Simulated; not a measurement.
# MnRh: the cost of one run

Method: DFT PBE, scalar-relativistic, plane waves, PAW.

1 further run of the same task is left out (set aside as unsound or not needed).

### 1 The system as given

The structure is cubic, space group Pm-3m (No. 221). Conventional cell: a = 3.020 Å, b = 3.020 Å, c = 3.020 Å, α = 90.00°, β = 90.00°, γ = 90.00°. Zn (site symmetry m-3m) is surrounded by 8 Rh at 2.62 Å. Rh (site symmetry m-3m) has 8 Zn at 2.62 Å as nearest neighbours.

Coordinates:

```cif
data_structure
_symmetry_space_group_name_H-M 'P 1'
_symmetry_Int_Tables_number 1
_cell_length_a 3.0196
_cell_length_b 3.0196
_cell_length_c 3.0196
_cell_angle_alpha 90.000
_cell_angle_beta 90.000
_cell_angle_gamma 90.000
_cell_volume 27.53
loop_
_atom_site_label
_atom_site_type_symbol
_atom_site_fract_x
_atom_site_fract_y
_atom_site_fract_z
_atom_site_occupancy
Zn1 Zn 0.50000 0.50000 0.50000 1
Rh1 Rh 0.00000 0.00000 0.00000 1
```

It goes back to an entry of the Materials Project, which need not be the stable form.

This cell was relaxed beforehand with the same method: volume 13.77 Å³/atom, gap on the mesh none (metal).

### 2 Zn → Mn: the starting cell

The start of MnRh: fractional positions of relaxed ZnRh, cell scaled by 1.043, a guess from tabulated radii. Atoms that may carry a moment start with parallel spins.

### 3 A first look at the start (MnRh)

File input.yaml:

```yaml
crystal:
  lattice:
    - [3.1497077648, 0.0, 0.0]
    - [0.0, 3.1497077648, 0.0]
    - [0.0, 0.0, 3.1497077648]
  atoms:
    - { symbol: Mn, position: [0.5, 0.5, 0.5], spin: 4.0 }
    - { symbol: Rh, position: [0.0, 0.0, 0.0] }
basis:
  ecutwfc: 420
kpoints:
  mp_grid: { grid: [6, 6, 6] }
hamiltonian:
  xc: pbe
scf:
  occupations: { method: gaussian, width: 0.1 }
  lower_state_search: "off"
output:
  forces: true
  stress: true
  eigenvalues: true
  populations: true
magnetization:
  spin_polarized: true
```

**Question.** How long does this run take on 1 thread of an x86-64 CPU, shared host, and how much memory does it need?

About 3.1 s, with a peak of 0.35 GiB.
